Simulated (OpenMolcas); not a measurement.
# CH6AlNO (SMILES [CH3][Al]([NH2])[OH]) at UB3LYP/ANO-R1 (sfX2C, RICD fitting, scramble 0.25)

Wanted: an energy scan of CH6AlNO. 

Program for the calculation: OpenMolcas 26.06.

1 further run of the same task is left out (set aside as unsound or not needed). Runs told in other sessions of the task aren't counted.

## (1) The molecule

The species is CH6AlNO (10 atoms), meant as a singlet with charge 0. SMILES: `[CH3][Al]([NH2])[OH]`. The coordinates come from a PBE0-D4/def2-TZVP relaxation. This is one conformer, not always the lowest.

Bond lengths: C1–Al2 1.941 Å, Al2–N3 1.771 Å, Al2–O4 1.701 Å, C1–H5 1.094 Å, C1–H6 1.094 Å, C1–H7 1.093 Å, N3–H8 1.007 Å, N3–H9 1.006 Å, O4–H10 0.955 Å. Some angles: C1–Al2–N3 121.8°, C1–Al2–O4 118.1°, N3–Al2–O4 120.1°, Al2–C1–H5 111.0°, Al2–C1–H6 110.9°, Al2–C1–H7 112.4°, Al2–N3–H8 123.8°, Al2–N3–H9 126.3°, Al2–O4–H10 124.7°, H5–C1–H6 106.7°.

## (2) The energy along one coordinate at UB3LYP/ANO-R1 (sfX2C, RICD fitting, scramble 0.25)

Contents of point1.xyz:

```xyz
10
R = 5.822
C     -4.489417     3.202010     0.068115
Al     0.360100    -0.011800    -0.153900
N      0.497500    -1.553400     0.706800
O      1.665800     0.571500    -1.074400
H     -4.860917     3.419510    -0.937285
H     -4.297817     4.166210     0.547915
H     -5.291117     2.708210     0.622715
H     -0.239800    -1.950800     1.265800
H      1.301300    -2.159000     0.719500
H      2.504900     0.126700    -1.170100
```

Contents of run.inp:

```
* CH6AlNO Kohn-Sham DFT
>>> EXPORT MOLCAS_PRINT=2

&GATEWAY
  Coord
  point1.xyz
  Basis
  ANO-R1
  Group
  NoSym
  RICD

&SEWARD

&SCF
  UHF
  KSDFT
  B3LYP
  Scramble
  0.25
  PrOrbitals
  0
>>> ForEach K in (1, 2, 3, 4, 5, 6, 7, 8, 9)

&GATEWAY
  Coord
  $CurrDir/point$K.xyz
  Basis
  ANO-R1
  Group
  NoSym
  RICD

&SEWARD

&SCF
  UHF
  KSDFT
  B3LYP
  PrOrbitals
  0
  FileOrb
  $Project.UhfOrb
>>> EndDo
```

Command:

```
$ export MOLCAS_MEM=1860
$ pymolcas run.inp > run.log
```

The log of the run:

```text
--- Start Module: gateway ---

                                              &GATEWAY

                       available to each process: 1.9 GB of memory, 1 thread

++    Symmetry information:
      ---------------------

                    Character Table for C1

                             E
                    a        1  x, y, xy, Rz, z, xz, Ry, yz, Rx, I
--

++    Basis set information:
      ----------------------

      Basis set label: C.ANO-R...3S2P1D.

      Electronic valence basis set:
      ------------------
      Associated Effective Charge   6.000000 au
      Associated Actual Charge      6.000000 au
      Nuclear Model: Finite nucleus - Gaussian distribution
        Gaussian exponent, Xi/bohr**(-2):  6.80775E+08

      Shell  nPrim  nBasis  Cartesian Spherical Contaminant
         s      12       3        X
         p       7       2        X
         d       3       1                 X

      Basis set label: AL.ANO-R...4S3P1D.

      Electronic valence basis set:
      ------------------
      Associated Effective Charge  13.000000 au
      Associated Actual Charge     13.000000 au
      Nuclear Model: Finite nucleus - Gaussian distribution
        Gaussian exponent, Xi/bohr**(-2):  4.43360E+08

      Shell  nPrim  nBasis  Cartesian Spherical Contaminant
         s      16       4        X
         p      11       3        X
         d       7       1                 X

      Basis set label: N.ANO-R...3S2P1D.

      Electronic valence basis set:
      ------------------
      Associated Effective Charge   7.000000 au
      Associated Actual Charge      7.000000 au
      Nuclear Model: Finite nucleus - Gaussian distribution
        Gaussian exponent, Xi/bohr**(-2):  6.28656E+08

      Shell  nPrim  nBasis  Cartesian Spherical Contaminant
         s      13       3        X
         p       8       2        X
         d       4       1                 X

      Basis set label: O.ANO-R...3S2P1D.

      Electronic valence basis set:
      ------------------
      Associated Effective Charge   8.000000 au
      Associated Actual Charge      8.000000 au
      Nuclear Model: Finite nucleus - Gaussian distribution
        Gaussian exponent, Xi/bohr**(-2):  5.86314E+08

      Shell  nPrim  nBasis  Cartesian Spherical Contaminant
         s      13       3        X
         p       8       2        X
         d       4       1                 X

      Basis set label: H.ANO-R...2S1P.

      Electronic valence basis set:
      ------------------
      Associated Effective Charge   1.000000 au
      Associated Actual Charge      1.000000 au
      Nuclear Model: Finite nucleus - Gaussian distribution
        Gaussian exponent, Xi/bohr**(-2):  2.12482E+09

      Shell  nPrim  nBasis  Cartesian Spherical Contaminant
         s       7       2        X
         p       4       1        X
--

++    Molecular structure info:
      -------------------------

                    ************************************************
                    **** Cartesian Coordinates / bohr, angstrom ****
                    ************************************************

     Center  Label                x              y              z                     x              y              z
        1      C1              -8.483769       6.050922       0.128719             -4.489417       3.202010       0.068115
        2      AL2              0.680490      -0.022299      -0.290829              0.360100      -0.011800      -0.153900
        3      N3               0.940139      -2.935501       1.335658              0.497500      -1.553400       0.706800
[... 6 lines of this table left out ...]
       10      H10              4.733575       0.239428      -2.211169              2.504900       0.126700      -1.170100

                    ***************************************
                    *    InterNuclear Distances / bohr    *
                    ***************************************

               1 C1            2 AL2           3 N3            4 O4            5 H5            6 H6
    1 C1       0.000000
    2 AL2     11.001985        0.000000
    3 N3      13.077558        3.346584        0.000000
    4 O4      12.832287        3.213875        5.685783        0.000000
[... 5 lines of this table left out ...]
   10 H10     14.626917        4.492627        6.086897        1.803767       15.253270       15.299335

               7 H7            8 H8            9 H9           10 H10
    7 H7       0.000000
    8 H8      13.042634        0.000000
    9 H9      15.486425        3.114771        0.000000
   10 H10     15.884524        7.968954        6.048206        0.000000

                    *******************************************
                    *    InterNuclear Distances / angstrom    *
                    *******************************************

               1 C1            2 AL2           3 N3            4 O4            5 H5            6 H6
    1 C1       0.000000
    2 AL2      5.822000        0.000000
    3 N3       6.920346        1.770936        0.000000
    4 O4       6.790554        1.700709        3.008787        0.000000
[... 5 lines of this table left out ...]
   10 H10      7.740231        2.377396        3.221047        0.954513        8.071683        8.096059

               7 H7            8 H8            9 H9           10 H10
    7 H7       0.000000
    8 H8       6.901865        0.000000
    9 H9       8.195063        1.648266        0.000000
   10 H10      8.405728        4.216989        3.200573        0.000000

[... 67 lines left out ...]
      Nuclear repulsion energy =  125.80990544
[... 67 lines left out ...]
++ Convergence information
                               UHF B3LYP      iterations: Energy and convergence statistics
[... 18 lines left out ...]
       Convergence after  28 Iterations
[... 3 lines left out ...]
 *                                             SCF/KS-DFT Program, Final results                                             *
 *                                                       Final Results                                                       *
[... 86 lines left out ...]
      Title: Natural orbitals
[... 160 lines left out ...]
      Dipole Moment (debye):
[... 221 lines left out ...]
      Nuclear repulsion energy =  125.80990544
[... 46 lines left out ...]
      Dipole Moment (debye):
[... 223 lines left out ...]
      Nuclear repulsion energy =  162.10612910
[... 66 lines left out ...]
++ Convergence information
                               UHF B3LYP      iterations: Energy and convergence statistics
[... 13 lines left out ...]
       Convergence after   9 Iterations
[... 3 lines left out ...]
 *                                             SCF/KS-DFT Program, Final results                                             *
 *                                                       Final Results                                                       *
[... 47 lines left out ...]
      Charge            0.0401                  0.1514                  0.1477                  0.1873

      Total electronic charge=   40.000000

      Total            charge=   -0.000000
--

++    Static properties:
      ------------------

      LoProp Charges per center

                   C1       AL2      N3       O4       H5       H6       H7       H8       H9       H10
      Nuclear      6.0000  13.0000   7.0000   8.0000   1.0000   1.0000   1.0000   1.0000   1.0000   1.0000
      Electronic  -7.1107 -12.0989  -7.9198  -8.7405  -0.7331  -0.7333  -0.7431  -0.6620  -0.6681  -0.5904

      Total       -1.1107   0.9011  -0.9198  -0.7405   0.2669   0.2667   0.2569   0.3380   0.3319   0.4096
--

++    Natural Bond Order analysis
      ---------------------------
      Based on LoProp computed density
      -------------------------------------------------------------------------------------
      Atom A       Atom B       Bond Order
      -------------------------------------------------------------------------------------
      NBO located      0.983 non-bonded electrons on atom C1
      NBO located      0.976 non-bonded electrons on atom AL2
      NBO located      1.000 non-bonded electrons on atom AL2
      NBO located      0.996 non-bonded electrons on atom AL2
      NBO located      0.991 non-bonded electrons on atom AL2
      NBO located      0.992 non-bonded electrons on atom AL2
      NBO located      0.984 non-bonded electrons on atom N3
      NBO located      0.997 non-bonded electrons on atom O4
      The remaining   14.929 electrons are to be considered as diffuse
--

++    Molecular orbitals:
      -------------------

      Title: Natural orbitals

      Molecular orbitals for symmetry species 1: a

          Orbital            1         2         3         4         5         6         7         8         9        10
          Energy          -56.0976  -19.1064  -14.2866  -10.1391   -4.1215   -2.6575   -2.6537   -2.6530   -0.9516   -0.8144
          Occ. No.          2.0000    2.0000    2.0000    2.0000    2.0000    2.0000    2.0000    2.0000    2.0000    2.0000

[... 89 lines of this table left out ...]
       90 H10    2pz        0.0000   -0.0003   -0.0000    0.0000    0.0001    0.0002   -0.0005    0.0003    0.0033   -0.0000

          Orbital           11        12        13        14        15        16        17        18        19        20
          Energy           -0.6876   -0.4841   -0.4661   -0.4181   -0.3995   -0.3907   -0.3138   -0.3092   -0.3002   -0.2447
          Occ. No.          2.0000    2.0000    2.0000    2.0000    2.0000    2.0000    2.0000    2.0000    2.0000    2.0000

[... 89 lines of this table left out ...]
       90 H10    2pz        0.0003   -0.0016    0.0001   -0.0039    0.0025   -0.0010   -0.0161   -0.0132    0.0322   -0.0078

          Orbital           21        22        23        24        25        26        27        28        29        30
          Energy           -0.0196    0.0352    0.0516    0.0590    0.0868    0.0987    0.1108    0.1278    0.1678    0.5232
          Occ. No.          0.0000    0.0000    0.0000    0.0000    0.0000    0.0000    0.0000    0.0000    0.0000    0.0000

[... 89 lines of this table left out ...]
       90 H10    2pz       -0.0048   -0.0140   -0.0024   -0.0060   -0.0093   -0.0050   -0.0126    0.0035    0.0146   -0.0306

          Orbital           31        32        33        34        35        36        37        38        39        40
          Energy            0.2705    0.2354    1.7632    0.4358    0.4607    0.4603    1.7831    0.5458    0.5677    0.7961
          Occ. No.          0.0000    0.0000    0.0000    0.0000    0.0000    0.0000    0.0000    0.0000    0.0000    0.0000

[... 89 lines of this table left out ...]
       90 H10    2pz       -0.0205   -0.0083   -0.0810   -0.0122   -0.0128    0.0124   -0.0322    0.0319   -0.0222    0.0205

          Orbital           41        42        43        44        45        46        47        48        49        50
          Energy            3.0284    1.2181    0.6186    2.2622    0.7776    1.3189    0.7014    0.5939    0.9670    0.6397
          Occ. No.          0.0000    0.0000    0.0000    0.0000    0.0000    0.0000    0.0000    0.0000    0.0000    0.0000

[... 89 lines of this table left out ...]
       90 H10    2pz       -0.1055    0.2141   -0.0685   -0.0381    0.1302   -0.0083   -0.0076    0.0221   -0.6161   -0.0274

          Orbital           51        52        53        54        55        56        57        58        59        60
          Energy            1.1957    2.0929    0.8219    1.7986    2.1932    1.4468    1.5329    1.6214    1.8998    1.8329
          Occ. No.          0.0000    0.0000    0.0000    0.0000    0.0000    0.0000    0.0000    0.0000    0.0000    0.0000

[... 89 lines of this table left out ...]
       90 H10    2pz        0.3276   -0.0637   -0.3917   -0.1080   -0.0352    0.1679    0.1365    0.0364    0.0437    0.2078

          Orbital           61        62        63        64        65        66        67        68        69        70
          Energy            1.6409    0.7243    3.1884    1.0500    2.5305    0.8344    1.5328    1.7617    2.0539    2.1101
          Occ. No.          0.0000    0.0000    0.0000    0.0000    0.0000    0.0000    0.0000    0.0000    0.0000    0.0000

[... 89 lines of this table left out ...]
       90 H10    2pz        0.1288   -0.0638    0.0240    0.2443    0.2542   -0.1259   -0.2596   -0.0370   -0.0916    0.0164

          Orbital           71        72        73        74        75        76        77        78        79        80
          Energy            1.4801    2.0128    1.6912    0.8328    4.3639    3.1710    4.1987    2.7647    3.2366    2.2059
          Occ. No.          0.0000    0.0000    0.0000    0.0000    0.0000    0.0000    0.0000    0.0000    0.0000    0.0000

[... 89 lines of this table left out ...]
       90 H10    2pz        0.1170    0.0721   -0.0553   -0.1305   -0.0548    0.0430    0.0103    0.0355    0.0656   -0.0004

          Orbital           81        82
          Energy            2.6707    0.8845
          Occ. No.          0.0000    0.0000

[... 89 lines of this table left out ...]
       90 H10    2pz        0.6759   -0.4058
--

++    Molecular properties:
      ---------------------

      Charge (e):
                      =   -0.0000
      Dipole Moment (debye):
      Origin of the operator (angstrom)=    0.3931   -0.0260   -0.1586
                   X=  6.5146E-02               Y= -1.5097E+00               Z=  8.8895E-01           Total=  1.7532E+00
      Quadrupole Moment (debye*angstrom):
      Origin of the operator (angstrom)=    0.3931   -0.0260   -0.1586
                  XX= -2.8275E+01              XY= -1.9773E+00              XZ= -1.0713E-01              YY= -3.1355E+01
                  YZ=  9.1128E-01              ZZ= -3.1785E+01
      In traceless form (debye*angstrom)
                  XX=  3.2945E+00              XY= -2.9660E+00              XZ= -1.6069E-01              YY= -1.3251E+00
                  YZ=  1.3669E+00              ZZ= -1.9694E+00
--

--- Stop Module: scf /rc=_RC_ALL_IS_WELL_ ---
--- Module scf spent 12 seconds ---

>>> END FOREACH

.##################.
.# Happy landing! #.
.##################.

    Timing: Wall=180.43 User=166.24 System=14.05
```

Wall time 3 min (1 thread of Arm Neoverse V1, shared host); peak memory 0.091 GiB.

The scan, from its lowest point:

```
Al2–C1 (Å)  energy (kJ/mol)
     5.822            385.8
     4.657            381.7
     3.881            363.5
     3.299            307.2
     2.814            195.1
     2.426             87.9
     2.135             18.3
     1.941              0.0
     1.746             40.5
```

## (3) Summary of results

Level: UB3LYP/ANO-R1 (sfX2C, RICD fitting, scramble 0.25).

```
                 quantity          value
lowest energy of the scan  -414.82430 Eh
```
